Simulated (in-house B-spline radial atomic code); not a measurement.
# Nd³¹⁺: excited configurations in jj coupling

Wanted: excitation energies of Nd³¹⁺ as differences of total energies (ΔSCF).

Method: Dirac-Hartree-Fock, average of configuration, Fermi nucleus, basis-set limit. Code: in-house B-spline radial atomic code version 1.

## 1. The system

* element: neodymium (Z = 60)
* charge: +31
* electrons: 29
* configuration: 1s2 2s2 2p6 3s2 3p6 3d10 4s1
* Hamiltonian: Dirac-Coulomb
* nucleus: Fermi, rms radius 4.912 fm

Settings, as recorded:

```ini
Z = 60
electrons = 29.0
configuration = 1s2 2s2 2p6 3s2 3p6 3d10 4s1
hamiltonian = dirac
method = hf
spin_polarised = False
nucleus = fermi
rms_radius = 4.9123
mass_number = 142
atomic_mass = 141.907728824
speed_of_light = 137.035999084
```

The reference is known from an earlier run: -9110.939177 hartree in all. Up to eight levels, counted from the top:

| orbital | occupation | energy (eV) | <r> (bohr) |
| --- | --- | --- | --- |
| 2p1/2 | 2 | -7932.64 | 0.08411 |
| 2p3/2 | 4 | -7408.51 | 0.09044 |
| 3s1/2 | 2 | -2676.10 | 0.2607 |
| 3p1/2 | 2 | -2505.16 | 0.2504 |
| 3p3/2 | 4 | -2394.17 | 0.2616 |
| 3d3/2 | 4 | -2107.48 | 0.2325 |
| 3d5/2 | 6 | -2083.46 | 0.2360 |
| 4s1/2 | 1 | -1238.31 | 0.5341 |

## 2. 1s2 2s2 2p6 3s2 3p6 3d-4 3d+5 4s1 5s1

In configurations, a minus sign after the shell means j = l − 1/2 and a plus sign j = l + 1/2; the count of electrons follows.

Settings: those of step 1 with these lines changed.

```diff
@@ -2,3 +2,3 @@
 electrons = 29.0
-configuration = 1s2 2s2 2p6 3s2 3p6 3d10 4s1
+configuration = 1s2 2s2 2p6 3s2 3p6 3d-4 3d+5 4s1 5s1
 hamiltonian = dirac
```

The program writes no log. Results of the run, from its result record (rounded, main fields):

```text
{
  "status": "converged",
  "iterations": 15,
  "energy [hartree]": {"total": -9061.52935271, "kinetic": 9807.4801677, "nuclear": -20778.4500433, "coulomb": 2083.62776243, "exact_exchange": -174.187239565},
  "breit [hartree]": {"gaunt": 8.928056, "retardation": -0.9118211, "frequency_dependence": -0.1096592},
  "qed [hartree]": {"self_energy": 6.413771, "uehling": -0.9757536, "wichmann_kroll": 0.02766646},
  "recoil [hartree]": 0.02374611,
  "total_with_corrections [hartree]": -9048.13334709,
  "orbitals [hartree, bohr; first row names the columns]": [
    ["name", "occ", "eps", "<r>"],
    ["1s1/2", 2.0, -1656.0503, 0.023622],
    ["2s1/2", 2.0, -309.02065, 0.10009],
    ["2p1/2", 2.0, -294.37296, 0.084075],
    ["2p3/2", 4.0, -275.00387, 0.09036],
    ["3s1/2", 2.0, -100.25689, 0.2592],
    ["3p1/2", 2.0, -94.07906, 0.2487],
    ["3p3/2", 4.0, -89.798849, 0.25989],
    ["3d3/2", 4.0, -79.620883, 0.23021],
    ["3d5/2", 5.0, -78.691322, 0.23374],
    ["4s1/2", 1.0, -43.74811, 0.6712],
    ["5s1/2", 1.0, -29.630056, 0.74959]
  ],
  "sum_r [bohr^k]": {"-1": 346.3155, "1": 6.342743, "2": 2.460647},
  "energy_minus_base [hartree]": 49.4098245,
  "energy_minus_base_with_corrections [hartree]": 49.3931291
}
```

It took 0.56 s on 1 thread, shared host.

energy_minus_base is the energy less that of the reference run.

## 3. Configuration 1s2 2s2 2p6 3s2 3p6 3d10 5g-1

Settings: those of step 2 with these lines changed.

```diff
@@ -2,3 +2,3 @@
 electrons = 29.0
-configuration = 1s2 2s2 2p6 3s2 3p6 3d-4 3d+5 4s1 5s1
+configuration = 1s2 2s2 2p6 3s2 3p6 3d10 5g-1
 hamiltonian = dirac
```

Main fields:

```text
{
  "status": "converged",
  "iterations": 8,
  "energy [hartree]": {"total": -9086.00975763, "kinetic": 9825.2678487, "nuclear": -20861.4123873, "coulomb": 2129.67130274, "exact_exchange": -179.536521794},
  "breit [hartree]": {"gaunt": 8.932773, "retardation": -0.9141389, "frequency_dependence": -0.1101032},
  "qed [hartree]": {"self_energy": 6.376788, "uehling": -0.9704134, "wichmann_kroll": 0.02751745},
  "recoil [hartree]": 0.02363084,
  "total_with_corrections [hartree]": -9072.64370399,
  "orbitals [hartree, bohr; first row names the columns]": [
    ["name", "occ", "eps", "<r>"],
    ["1s1/2", 2.0, -1654.3124, 0.023621],
    ["2s1/2", 2.0, -307.11332, 0.10015],
    ["2p1/2", 2.0, -292.45004, 0.084092],
    ["2p3/2", 4.0, -273.17809, 0.090421],
    ["3s1/2", 2.0, -98.995343, 0.26052],
    ["3p1/2", 2.0, -92.772335, 0.25003],
    ["3p3/2", 4.0, -88.679683, 0.26119],
    ["3d3/2", 4.0, -78.191744, 0.232],
    ["3d5/2", 6.0, -77.303146, 0.23554],
    ["5g7/2", 1.0, -20.571228, 0.85068]
  ],
  "sum_r [bohr^k]": {"-1": 347.6981, "1": 6.03513, "2": 2.129311},
  "energy_minus_base [hartree]": 24.9294196,
  "energy_minus_base_with_corrections [hartree]": 24.8827722
}
```

It took 0.36 s on 1 thread, shared host.

## 4. 1s2 2s2 2p6 3s2 3p-1 3p+4 3d10 4s1 8p+1

Settings: those of step 3 with these lines changed.

```diff
@@ -2,3 +2,3 @@
 electrons = 29.0
-configuration = 1s2 2s2 2p6 3s2 3p6 3d10 5g-1
+configuration = 1s2 2s2 2p6 3s2 3p-1 3p+4 3d10 4s1 8p+1
 hamiltonian = dirac
```

Main fields:

```text
{
  "status": "converged",
  "iterations": 8,
  "energy [hartree]": {"total": -9028.0791704, "kinetic": 9760.71882451, "nuclear": -20677.6772905, "coulomb": 2061.86866799, "exact_exchange": -172.989372427},
  "breit [hartree]": {"gaunt": 8.80929, "retardation": -0.9002582, "frequency_dependence": -0.1107752},
  "qed [hartree]": {"self_energy": 6.402087, "uehling": -0.973729, "wichmann_kroll": 0.02760679},
  "recoil [hartree]": 0.02363861,
  "total_with_corrections [hartree]": -9014.80131008,
  "orbitals [hartree, bohr; first row names the columns]": [
    ["name", "occ", "eps", "<r>"],
    ["1s1/2", 2.0, -1657.4205, 0.023618],
    ["2s1/2", 2.0, -309.75373, 0.10006],
    ["2p1/2", 2.0, -294.97616, 0.084139],
    ["2p3/2", 4.0, -275.8695, 0.090345],
    ["3s1/2", 2.0, -100.75354, 0.25945],
    ["3p1/2", 1.0, -94.914616, 0.24859],
    ["3p3/2", 4.0, -90.596136, 0.25983],
    ["3d3/2", 4.0, -80.045257, 0.23031],
    ["3d5/2", 6.0, -79.386733, 0.23388],
    ["4s1/2", 1.0, -47.039015, 0.5272],
    ["8p3/2", 1.0, -9.0743506, 2.6177]
  ],
  "sum_r [bohr^k]": {"-1": 344.6359, "1": 8.05327, "2": 9.2098},
  "energy_minus_base [hartree]": 82.8600068,
  "energy_minus_base_with_corrections [hartree]": 82.7251662
}
```

It took 0.39 s on 1 thread, shared host.

## 5. Run with 1s2 2s2 2p6 3s2 3p6 3d-4 3d+5 4s1 5g-1

Settings: those of step 4 with these lines changed.

```diff
@@ -2,3 +2,3 @@
 electrons = 29.0
-configuration = 1s2 2s2 2p6 3s2 3p-1 3p+4 3d10 4s1 8p+1
+configuration = 1s2 2s2 2p6 3s2 3p6 3d-4 3d+5 4s1 5g-1
 hamiltonian = dirac
```

Main fields:

```text
{
  "status": "converged",
  "iterations": 8,
  "energy [hartree]": {"total": -9055.16907376, "kinetic": 9799.3535403, "nuclear": -20762.5497812, "coulomb": 2081.92351045, "exact_exchange": -173.896343321},
  "breit [hartree]": {"gaunt": 8.914778, "retardation": -0.9101542, "frequency_dependence": -0.1098015},
  "qed [hartree]": {"self_energy": 6.403169, "uehling": -0.9742593, "wichmann_kroll": 0.02762484},
  "recoil [hartree]": 0.02373125,
  "total_with_corrections [hartree]": -9041.79398517,
  "orbitals [hartree, bohr; first row names the columns]": [
    ["name", "occ", "eps", "<r>"],
    ["1s1/2", 2.0, -1656.2214, 0.023622],
    ["2s1/2", 2.0, -309.10862, 0.10009],
    ["2p1/2", 2.0, -294.48467, 0.084066],
    ["2p3/2", 4.0, -275.11055, 0.09035],
    ["3s1/2", 2.0, -100.25096, 0.25919],
    ["3p1/2", 2.0, -94.094323, 0.24858],
    ["3p3/2", 4.0, -89.807972, 0.25975],
    ["3d3/2", 4.0, -79.649989, 0.23006],
    ["3d5/2", 5.0, -78.716924, 0.23357],
    ["4s1/2", 1.0, -46.319727, 0.52789],
    ["5g7/2", 1.0, -20.643491, 0.84496]
  ],
  "sum_r [bohr^k]": {"-1": 346.0505, "1": 6.292448, "2": 2.350049},
  "energy_minus_base [hartree]": 55.7701035,
  "energy_minus_base_with_corrections [hartree]": 55.7324911
}
```

Run time: 0.48 s. Hardware: 1 thread, shared host.

## 6. Run with 1s2 2s2 2p6 3s2 3p6 3d10 6d+1

Settings: those of step 5 with these lines changed.

```diff
@@ -2,3 +2,3 @@
 electrons = 29.0
-configuration = 1s2 2s2 2p6 3s2 3p6 3d-4 3d+5 4s1 5g-1
+configuration = 1s2 2s2 2p6 3s2 3p6 3d10 6d+1
 hamiltonian = dirac
```

Main fields:

```text
{
  "status": "converged",
  "iterations": 8,
  "energy [hartree]": {"total": -9081.19130985, "kinetic": 9820.4324942, "nuclear": -20841.1665311, "coulomb": 2119.16546794, "exact_exchange": -179.622740905},
  "breit [hartree]": {"gaunt": 8.936116, "retardation": -0.9150439, "frequency_dependence": -0.1101057},
  "qed [hartree]": {"self_energy": 6.376731, "uehling": -0.9703872, "wichmann_kroll": 0.02751671},
  "recoil [hartree]": 0.02358853,
  "total_with_corrections [hartree]": -9067.82289363,
  "orbitals [hartree, bohr; first row names the columns]": [
    ["name", "occ", "eps", "<r>"],
    ["1s1/2", 2.0, -1654.6472, 0.023621],
    ["2s1/2", 2.0, -307.46252, 0.10015],
    ["2p1/2", 2.0, -292.79119, 0.084096],
    ["2p3/2", 4.0, -273.52724, 0.090427],
    ["3s1/2", 2.0, -99.396997, 0.26058],
    ["3p1/2", 2.0, -93.169038, 0.25009],
    ["3p3/2", 4.0, -89.082079, 0.26127],
    ["3d3/2", 4.0, -78.58044, 0.23208],
    ["3d5/2", 6.0, -77.700407, 0.23562],
    ["6d5/2", 1.0, -15.753123, 1.4336]
  ],
  "sum_r [bohr^k]": {"-1": 347.3607, "1": 6.619462, "2": 3.655832},
  "energy_minus_base [hartree]": 29.7478674,
  "energy_minus_base_with_corrections [hartree]": 29.7035826
}
```

It took 0.42 s on 1 thread, shared host.

## 7. All configurations in order

| net move | configuration | energy above the reference (eV) | with Breit, QED, recoil (eV) | largest <r> (bohr) |
| --- | --- | --- | --- | --- |
| 4s → 5g7/2 | 1s2 2s2 2p6 3s2 3p6 3d10 5g-1 | 678.36 | 677.09 | 0.851 |
| 4s → 6d5/2 | 1s2 2s2 2p6 3s2 3p6 3d10 6d+1 | 809.48 | 808.28 | 1.43 |
| 3d5/2 → 5s | 1s2 2s2 2p6 3s2 3p6 3d-4 3d+5 4s1 5s1 | 1344.51 | 1344.06 | 0.750 |
| 3d5/2 → 5g7/2 | 1s2 2s2 2p6 3s2 3p6 3d-4 3d+5 4s1 5g-1 | 1517.58 | 1516.56 | 0.845 |
| 3p1/2 → 8p3/2 | 1s2 2s2 2p6 3s2 3p-1 3p+4 3d10 4s1 8p+1 | 2254.74 | 2251.07 | 2.62 |

The lowest of them is 4s → 5g7/2 at 678.36 eV and the highest 3p1/2 → 8p3/2 at 2254.74 eV. 3 of them lie more than 2 % above the ionisation threshold that Koopmans' theorem gives (1238.31 eV), where such states can decay by emitting an electron. Two partly filled shells share a symmetry and can mix in the average, which may lower the energy, for: 3d5/2 → 5s. These are averages over configurations, without correlation, not spectroscopic levels.
